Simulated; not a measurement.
**Sm2ZnTe3: a trial structure relaxed**

Aim: relax a trial structure of Sm2ZnTe3 and see where it ends.

Computed with an electronic-structure code (DFT PBE, scalar-relativistic, plane waves, PAW; 4f electrons in the core of a trivalent norm-conserving potential, unless a step's input says otherwise).

### Step 1. Starting point

Symmetry: P6/mmm, No. 191, hexagonal system. The conventional cell has a = 6.735 Å, b = 6.735 Å, c = 4.019 Å, α = 90.00°, β = 90.00°, γ = 120.00°. Around Sm (site symmetry -6m2) lie 6 Te at 2.80 Å. Zn (site symmetry 6/mmm) has 6 Sm at 3.89 Å and 12 Te at 3.92 Å and 2 Zn at 4.02 Å in its first shell of neighbours. Te (site symmetry mmm) is surrounded by 4 Sm at 2.80 Å and 4 Te at 3.37 Å and 4 Zn at 3.92 Å.

Coordinates:

```
CELL_PARAMETERS angstrom
6.73532 0.00000 0.00000
-3.36766 5.83295 0.00000
0.00000 0.00000 4.01944
ATOMIC_POSITIONS crystal
Sm 0.33333 0.66667 0.00000
Sm 0.66667 0.33333 0.00000
Zn 0.00000 0.00000 0.00000
Te 0.50000 0.00000 0.50000
Te 0.50000 0.50000 0.50000
Te 0.00000 0.50000 0.50000
```

The cell is invented: species swapped into a database cell of SmCo3B2 (P6/mmm, No. 191), with Zn on the Sm sites, Te on the Co sites and Sm on the B sites. The dimensions are guesses.

### Step 2. The guess as it stands, on a coarse mesh

input.yaml reads:

```yaml
crystal:
  lattice:
    - [6.73531589, 0.0, 0.0]
    - [-3.36765795, 5.83295467, 0.0]
    - [0.0, 0.0, 4.01944227]
  atoms:
    - { symbol: Sm, position: [0.33333333, 0.66666667, 0.0] }
    - { symbol: Sm, position: [0.66666667, 0.33333333, 0.0] }
    - { symbol: Zn, position: [0.0, 0.0, 0.0] }
    - { symbol: Te, position: [0.5, 0.0, 0.5] }
    - { symbol: Te, position: [0.5, 0.5, 0.5] }
    - { symbol: Te, position: [0.0, 0.5, 0.5] }
basis:
  ecutwfc: 690
kpoints:
  mp_grid: { grid: [3, 3, 4] }
hamiltonian:
  xc: pbe
  pseudopotentials:
    kind: paw
    paw: { Sm: "pseudopotentials/pbe/nc/lanthanide_3plus/Sm.nc.paw" }
scf:
  occupations: { method: gaussian, width: 0.1 }
  lower_state_search: "off"
output:
  forces: true
  stress: true
  eigenvalues: true
```

Launch:

```
> dft run input.yaml --threads 1 --pin off --max-ram 2560MiB --backend cpu --events-out ev --progress --plain --runs-dir out
```

Standard output (excerpt; [...] marks lines left out):

```text
Warning: RAYON_NUM_THREADS=1 ignored (pool sized by the plan → 1); use --threads N
Sm: read from a norm-conserving record beside PAW files; such a site has no one-centre terms, and under a hybrid no exact exchange with its core (scaled_semilocal), whatever hamiltonian.pseudopotentials.frozen_core_exchange says
[...]
Pseudopotentials: kind: paw
Pseudopotential: Sm, nc, valence charge 11, recommended cutoff 680.284656 eV (normal), <dir>
Pseudopotential: Zn, paw, valence charge 12, recommended cutoff 420 eV (normal), Zn.paw
Pseudopotential: Te, paw, valence charge 16, recommended cutoff 420 eV (normal), Te.paw
Functional definition: PBE
[...]
Crystal: 6 atoms, lattice volume = 157.911 Å³
[...]
SCF converged after 10 iterations
Free energy (F): -26440.622638 eV
[...]
E sigma→0 (E₀):  -26440.612380 eV
Entropy (-TS):   -0.020516 eV (-3.419 meV/atom)
Fermi energy:    11.835767 eV
[...]
--- Forces (eV/Å), atoms counted from 1 ---
  atom   1  Sm     0.00000000    -0.00000000     0.00000000
  atom   2  Sm     0.00000000     0.00000000     0.00000000
  atom   3  Zn    -0.00000000     0.00000000     0.00000000
  atom   4  Te    -0.00000000    -0.00000000     0.00000000
  atom   5  Te     0.00000000     0.00000000     0.00000000
  atom   6  Te     0.00000000     0.00000000     0.00000000
[...]
--- Stress (GPa, compression-positive) ---
       22.532037       0.000000       0.000000
        0.000000      22.532037      -0.000000
        0.000000      -0.000000      28.775446
  P = ⅓ Tr σ = 24.6132 GPa (246.132 kbar)
--- Band table (eV; the first three rows and the last of 9) ---
[...]
```

Wall time 12 s (1 thread of Arm Neoverse V1, shared host); peak memory 0.53 GiB.

From the probe: pressure 24.6 GPa, largest force 0.00 eV/Å, gap on this mesh none (metal). A guess like this is first relaxed loosely on the coarse mesh.

(Continued in part 2 of 3.)
